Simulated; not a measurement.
# Ga7Si: random occupations of a lattice, part 2 of 4

This session takes Ga7Si and sets out to see how the arrangement of the elements on one lattice changes energy, volume and gap.

DFT PBE, scalar-relativistic, plane waves, PAW. The steps go on from the part before.

## 4. The final cell at tighter settings

The input, input.yaml:

```yaml
crystal:
  lattice:
    - [2.928824, -4.91145, -0.409072]
    - [2.917985, 4.906257, 0.399257]
    - [-0.019607, 0.786975, 10.593091]
  atoms:
    - { symbol: Si, position: [0.9117346459, 0.846238857, 0.1754432505] }
    - { symbol: Si, position: [0.5657599233, 0.6832807118, 0.3250925429] }
    - { symbol: Ga, position: [0.4766344152, 0.3433874482, 0.150057089] }
    - { symbol: Ga, position: [0.1845563725, 0.0630698017, 0.5938762394] }
    - { symbol: Ga, position: [0.913631611, 0.3081050684, 0.0978056625] }
    - { symbol: Ga, position: [0.7068348319, 0.0530124516, 0.6604378286] }
    - { symbol: Ga, position: [0.3372448945, 0.8205496772, 0.1163211928] }
    - { symbol: Ga, position: [0.1985093056, 0.5466534697, 0.654319756] }
    - { symbol: Ga, position: [0.6699893313, 0.5814833129, 0.5709773493] }
    - { symbol: Ga, position: [0.6080108954, 0.1427597179, 0.3965882654] }
    - { symbol: Ga, position: [0.7957612382, 0.4443415727, 0.83667348] }
    - { symbol: Ga, position: [0.116627402, 0.2130405094, 0.3464065888] }
    - { symbol: Ga, position: [0.3159202033, 0.4329999896, 0.9084570139] }
    - { symbol: Ga, position: [0.8142798718, 0.9048489165, 0.9229811173] }
    - { symbol: Ga, position: [0.0837077081, 0.6675957569, 0.3924572949] }
    - { symbol: Ga, position: [0.3036550843, 0.9503245692, 0.8506419599] }
basis:
  ecutwfc: 420
kpoints:
  mp_grid: { grid: [7, 7, 3] }
hamiltonian:
  xc: pbe
scf:
  occupations: { method: gaussian, width: 0.1 }
  n_extra_bands: 8
output:
  forces: true
  stress: true
  eigenvalues: true
  populations: true
  dos:
    method: { smearing: { sigma: 0.1, scheme: gaussian } }
    projected: true
    de: 0.02
```

Run with:

```console
dft run input.yaml --threads 4 --pin off --max-ram 9216MiB --backend cpu --events-out ev --progress --plain --runs-dir out
```

Log:

```text
Warning: RAYON_NUM_THREADS=4 ignored (pool sized by the plan → 4); use --threads N
scf.n_extra_bands = 8 over 95 filled bands (N_el = 190.0): the run solves 103 bands
Engine: dft, x86_64-unknown-linux-gnu
Pseudopotentials: kind: paw
Pseudopotential: Si, paw, valence charge 4, recommended cutoff 420 eV (normal), Si.paw
Pseudopotential: Ga, paw, valence charge 13, recommended cutoff 420 eV (normal), Ga.paw
Functional definition: PBE
  parameter kappa = 0.804
  parameter beta = 0.06672455060314922
  exchange = pbe_x(kappa = kappa, mu = beta*pi^2/3)
  correlation = pbe_c(beta = beta)
Crystal: 16 atoms, lattice volume = 302.173 Å³
Basis set: ecut = 420 eV, 5937 PW (Γ), exchange–correlation on 80×80×144 points (8 copies of the dense FFT grid, shifted against one another)
Bands: 103, of which v1, the nominal top of the filled ones, is band 95 counted from 1 (94 counted from 0)
Symmetry: 1 space group operations
Space group: P1 (ITA 1), of the structure as read, at distance tolerance 6.7e-5 Å
k-points: 74 of 147 (time reversal used)
Non-local potential: Si, projectors of the file, l = 0: 2, l = 1: 2, l = 2: 2
Non-local potential: Ga, projectors of the file, l = 0: 2, l = 1: 2, l = 2: 3, l = 3: 1
PAW form: soft (Blöchl's): semilocal exchange-correlation on the pseudo side does not see the compensation charge
PAW one-centre angular grid: Si, 110 points (default); XC on 64 Gauss nodes
PAW one-centre angular grid: Ga, 590 points (default); XC on 64 Gauss nodes
Initial density: superposition of atomic densities (neutral atoms: chi_scale 0, normalization atom), corrected by the library's trained network
Initial wavefunctions: pseudopotential atomic-orbital guess
Functional: x = pbe(κ = 0.804, μ = 0.2195149727645171), c = pbe(β = 0.06672455060314922)
SCF iter   1: F=—  HF=-54232.497035 eV  |F-HF|=—  |Δ(HF+E_count)|=         —  Δρ=1.58e-3  dr2=1.63e-2  ethr=1.77e-3  ⟨swp⟩=5.4  Hψ=27454  notcnv=0
preconditioner: auto → Kerker (q_TF=auto, 2.525 Å⁻¹)  [metal: Δε(μ)=0.003 eV  Ē_g=13.320 eV  σ=0.100 eV  W_gap=0.02  n_scr=80 (ndim 8)  ℏωp=29.4 eV  f_vac=0.000  D(μ)=6.52/eV (n_scr^D=36)]
SCF iter   2: F=—  HF=-54232.488507 eV  |F-HF|=—  |Δ(HF+E_count)|=   8.53e-3  Δρ=9.90e-4  dr2=5.09e-3  ethr=8.58e-6  ⟨swp⟩=2.0  Hψ=15771  notcnv=0
SCF iter   3: F=—  HF=-54232.488105 eV  |F-HF|=—  |Δ(HF+E_count)|=   4.02e-4  Δρ=5.28e-4  dr2=1.84e-3  ethr=2.68e-6  ⟨swp⟩=2.0  Hψ=13432  notcnv=0
SCF iter   4: F=—  HF=-54232.487963 eV  |F-HF|=—  |Δ(HF+E_count)|=   1.43e-4  Δρ=2.13e-4  dr2=1.60e-4  ethr=9.70e-7  ⟨swp⟩=2.0  Hψ=8963  notcnv=0
SCF iter   5: F=—  HF=-54232.487867 eV  |F-HF|=—  |Δ(HF+E_count)|=   9.57e-5  Δρ=5.78e-5  dr2=1.38e-5  ethr=8.42e-8  ⟨swp⟩=2.0  Hψ=14552  notcnv=0
SCF iter   6: F=—  HF=-54232.487930 eV  |F-HF|=—  |Δ(HF+E_count)|=   6.27e-5  Δρ=1.30e-5  dr2=6.85e-7  ethr=7.29e-9  ⟨swp⟩=2.0  Hψ=14551  notcnv=0
SCF iter   7: F=—  HF=-54232.487930 eV  |F-HF|=—  |Δ(HF+E_count)|=   3.33e-8  Δρ=8.89e-6  dr2=3.01e-7  ethr=5.26e-11  ⟨swp⟩=8.4  Hψ=39558  notcnv=0
SCF iter   8: F=-54232.487929 eV  HF=-54232.487930 eV  |F-HF|=5.20e-8  |Δ(HF+E_count)|=   1.81e-7  Δρ=4.05e-6  dr2=5.04e-8  ethr=5.26e-11  ⟨swp⟩=2.3  Hψ=29516  notcnv=0
SCF 1 converged in 8 iterations: F = -54232.487929 eV  dr2 = 5.04e-8
SCF converged after 8 iterations
Free energy (F): -54232.487929 eV
Harris-Foulkes:  -54232.487930 eV  (|F-HF|=5.20e-8)
Internal energy: -54232.455139 eV  (E = F + TS)
E sigma→0 (E₀):  -54232.471534 eV
Entropy (-TS):   -0.032791 eV (-2.049 meV/atom)
Fermi energy:    9.361840 eV
--- Per-component energies (eV) ---
  E_band       = -524.776330
  E_kinetic    = 1684.040059
  E_local      = -26361.864122  (includes V_loc(G=0)·N_el)
  E_nonlocal   = 5962.968198
  E_hartree    = 12391.116775
  E_xc         = -1081.364543
  E_vxc        = -906.965060  (∫ρ·V_xc dr)
  E_paw        = -28823.244235  (= ΣΔE_a)
  E_vpaw       = -5685.216201  (= ΣTr[D̂ρ^β])
  E_aug_tail   = -0.001594  (compensation charges beyond the density's cutoff)
  E_ewald      = -18004.105675
  E_smearing   = -0.032791  (= −TS)
  E_closure    = 0.000000  (closes the sum)
  Σ components = -54232.487929   (vs F -54232.487929, Δ=0.00e0)
--- Forces (eV/Å), atoms counted from 1 ---
  atom   1  Si     0.00769252    -0.04300644    -0.16568069
  atom   2  Si    -0.08206201     0.04138966     0.25128154
  atom   3  Ga     0.05378909    -0.06108483    -0.10642655
  atom   4  Ga     0.00277655    -0.05848666     0.06692582
  atom   5  Ga    -0.00518052     0.06895543    -0.22085008
  atom   6  Ga    -0.00578836     0.04610921    -0.00486063
  atom   7  Ga    -0.01719205     0.03530152    -0.17215402
  atom   8  Ga     0.02722928     0.02101910    -0.01042947
  atom   9  Ga    -0.01442619    -0.03927708     0.07019945
  atom  10  Ga     0.02272836    -0.02029863     0.14435883
  atom  11  Ga    -0.00835931    -0.02026023    -0.00737187
  atom  12  Ga     0.07353526     0.03005760     0.09841421
  atom  13  Ga    -0.05163519     0.04918758    -0.03762536
  atom  14  Ga     0.01020502     0.02636355    -0.09812259
  atom  15  Ga    -0.02433389    -0.05417264     0.16794670
  atom  16  Ga     0.01101638    -0.02180010     0.02438868
  max |Σ_I F_I| component: 6.03e-6 eV/Å
--- Stress (GPa, compression-positive) ---
        0.483612       0.109137       0.248684
        0.109137      -0.252217       0.453238
        0.248684       0.453238       0.162098
  P = ⅓ Tr σ = 0.1312 GPa (1.312 kbar)
--- Band table (eV; the first three rows and the last of 74) ---
  k-point 0: bands = ["-5.6853", "-5.6830", "-5.6716", "-5.6564", "-5.6490", "-5.6427", "-5.6320", "-5.6188", "-5.6142", "-5.6108", "-5.6031", "-5.5977", "-5.5926", "-5.5861", "-5.5812", "-5.5788", "-5.5691", "-5.5605", "-5.5566", "-5.5507", "-5.5443", "-5.5267", "-5.5199", "-5.5116", "-5.5086", "-5.5058", "-5.4936", "-5.4848", "-5.4816", "-5.4783", "-5.4702", "-5.4693", "-5.4670", "-5.4535", "-5.4533", "-5.4444", "-5.4389", "-5.4382", "-5.4324", "-5.4220", "-5.4183", "-5.4148", "-5.4115", "-5.4097", "-5.4025", "-5.3997", "-5.3947", "-5.3906", "-5.3847", "-5.3785", "-5.3722", "-5.3702", "-5.3651", "-5.3622", "-5.3568", "-5.3505", "-5.3396", "-5.3336", "-5.3303", "-5.3216", "-5.3163", "-5.2936", "-5.2933", "-5.2800", "-5.2782", "-5.2685", "-5.2646", "-5.2598", "-5.2486", "-5.2373", "-2.2180", "-0.5762", "-0.3003", "2.8035", "2.9790", "3.4069", "3.9864", "4.0651", "4.2219", "4.3900", "4.5011", "4.9337", "5.0621", "5.2870", "5.7657", "5.8535", "5.9516", "5.9874", "6.0066", "6.1828", "6.3395", "6.8971", "7.4967", "8.0163", "8.3965", "8.6869", "8.7449", "8.8379", "8.9419", "10.5320", "10.7955", "10.9000", "11.1299"]
  k-point 1: bands = ["-5.6834", "-5.6751", "-5.6703", "-5.6598", "-5.6551", "-5.6423", "-5.6374", "-5.6256", "-5.6192", "-5.6115", "-5.6006", "-5.5949", "-5.5914", "-5.5867", "-5.5826", "-5.5773", "-5.5637", "-5.5615", "-5.5566", "-5.5522", "-5.5381", "-5.5275", "-5.5237", "-5.5091", "-5.5072", "-5.4935", "-5.4909", "-5.4874", "-5.4850", "-5.4782", "-5.4751", "-5.4668", "-5.4635", "-5.4575", "-5.4554", "-5.4465", "-5.4370", "-5.4352", "-5.4295", "-5.4238", "-5.4192", "-5.4131", "-5.4118", "-5.4077", "-5.4042", "-5.3979", "-5.3938", "-5.3875", "-5.3850", "-5.3788", "-5.3748", "-5.3673", "-5.3636", "-5.3606", "-5.3573", "-5.3533", "-5.3453", "-5.3335", "-5.3326", "-5.3272", "-5.3180", "-5.2980", "-5.2922", "-5.2848", "-5.2786", "-5.2698", "-5.2675", "-5.2600", "-5.2398", "-5.2304", "-2.1700", "-1.0634", "0.5751", "1.8486", "3.0424", "3.1946", "3.9868", "4.2276", "4.3957", "4.5758", "4.8080", "4.9580", "5.0940", "5.1771", "5.3576", "5.4505", "6.1021", "6.4305", "6.5334", "6.6719", "6.9664", "7.0997", "7.2460", "7.5564", "7.6550", "8.1637", "8.6215", "8.7334", "8.9088", "9.4642", "10.6812", "10.8822", "11.0268"]
  k-point 2: bands = ["-5.6847", "-5.6781", "-5.6665", "-5.6563", "-5.6499", "-5.6384", "-5.6241", "-5.6150", "-5.6079", "-5.6025", "-5.5987", "-5.5955", "-5.5889", "-5.5807", "-5.5767", "-5.5684", "-5.5606", "-5.5562", "-5.5467", "-5.5447", "-5.5388", "-5.5264", "-5.5187", "-5.5086", "-5.5065", "-5.4997", "-5.4938", "-5.4879", "-5.4834", "-5.4813", "-5.4741", "-5.4682", "-5.4643", "-5.4558", "-5.4526", "-5.4487", "-5.4434", "-5.4396", "-5.4322", "-5.4275", "-5.4252", "-5.4169", "-5.4120", "-5.4096", "-5.4056", "-5.4017", "-5.3972", "-5.3930", "-5.3879", "-5.3818", "-5.3755", "-5.3711", "-5.3699", "-5.3586", "-5.3553", "-5.3456", "-5.3414", "-5.3374", "-5.3310", "-5.3242", "-5.3179", "-5.2991", "-5.2942", "-5.2866", "-5.2848", "-5.2779", "-5.2715", "-5.2679", "-5.2556", "-5.2406", "-2.1048", "-0.4726", "-0.1664", "1.9944", "3.0100", "3.2412", "3.4365", "3.7260", "3.9658", "4.2449", "4.4728", "4.6489", "4.9034", "5.3362", "5.5084", "6.0380", "6.3054", "6.4651", "6.5975", "6.8373", "7.0187", "7.3877", "7.6482", "7.9004", "8.2235", "8.3436", "9.2122", "9.3675", "9.9896", "10.2084", "10.6825", "10.8418", "11.1409"]
  k-point 73: bands = ["-5.7028", "-5.6593", "-5.6475", "-5.6369", "-5.6339", "-5.6185", "-5.6092", "-5.5979", "-5.5929", "-5.5897", "-5.5843", "-5.5744", "-5.5686", "-5.5641", "-5.5556", "-5.5516", "-5.5490", "-5.5433", "-5.5335", "-5.5295", "-5.5248", "-5.5226", "-5.5183", "-5.5136", "-5.5082", "-5.5017", "-5.4978", "-5.4932", "-5.4858", "-5.4793", "-5.4766", "-5.4742", "-5.4665", "-5.4611", "-5.4558", "-5.4509", "-5.4464", "-5.4436", "-5.4359", "-5.4311", "-5.4286", "-5.4239", "-5.4188", "-5.4139", "-5.4116", "-5.4088", "-5.4015", "-5.3945", "-5.3926", "-5.3896", "-5.3808", "-5.3720", "-5.3671", "-5.3626", "-5.3548", "-5.3486", "-5.3421", "-5.3406", "-5.3360", "-5.3309", "-5.3259", "-5.3246", "-5.3167", "-5.3085", "-5.3019", "-5.2961", "-5.2914", "-5.2831", "-5.2716", "-5.2484", "-1.3974", "-0.1481", "0.3682", "1.0821", "1.4466", "1.7748", "2.4876", "3.1710", "3.3920", "4.0210", "4.1591", "4.5949", "4.9280", "5.4298", "5.4935", "6.1017", "6.3335", "7.0461", "8.0009", "8.2442", "8.5949", "8.7992", "9.2021", "9.4411", "9.6391", "9.8363", "10.0388", "10.1244", "10.2323", "10.6809", "10.7962", "10.9551", "11.1739"]
--- Löwdin populations: 16 sites ---
  site symbol       q [e]
     0     Si      3.8433
     1     Si      3.8421
     2     Ga     13.0315
     3     Ga     12.9931
     4     Ga     12.9926
     5     Ga     12.9909
     6     Ga     12.9944
     7     Ga     12.9796
     8     Ga     12.9995
     9     Ga     12.9773
    10     Ga     12.9689
    11     Ga     13.0292
    12     Ga     13.0014
    13     Ga     12.9909
    14     Ga     12.9845
    15     Ga     12.9909
  spilling = 0.002052 (of n_electrons = 190.000000)
```

Wall time 48 s (4 threads of Intel Xeon 6975P-C (Granite Rapids), shared host); peak memory 2 GiB.

Per atom:

```csv
atom,Löwdin electrons
Si1,3.84
Si2,3.84
Ga3,13.03
Ga4,12.99
Ga5,12.99
Ga6,12.99
Ga7,12.99
Ga8,12.98
Ga9,13.00
Ga10,12.98
Ga11,12.97
Ga12,13.03
Ga13,13.00
Ga14,12.99
Ga15,12.98
Ga16,12.99
```

The Löwdin counts miss 0.39 of the 190 electrons, which the atomic orbitals do not span, so they are no charges.

From dos.tsv and pdos.tsv, broadened by 0.1 eV: states an atom by window (eV from the Fermi level), up to where the solved bands end:

```csv
from,to,total,Ga 4p,Ga 4s,Si 3p,Si 3s,Ga 3d
-8,-7,0.240,0.101,0.100,0.021,0.015,0.002
-7,-6,0.290,0.115,0.130,0.025,0.016,0.002
-6,-5,0.316,0.118,0.154,0.027,0.014,0.003
-5,-4,0.306,0.112,0.148,0.030,0.012,0.002
-4,-3,0.325,0.144,0.126,0.039,0.012,0.002
-3,-2,0.340,0.196,0.088,0.042,0.009,0.002
-2,-1,0.405,0.246,0.089,0.054,0.009,0.002
-1,0,0.402,0.247,0.096,0.040,0.009,0.002
0,1,0.402,0.250,0.089,0.037,0.011,0.002
```

The projections are the largest ones alone and need not add up to the total; deeper states lie under the table's range.

[end of part 2 of 4]
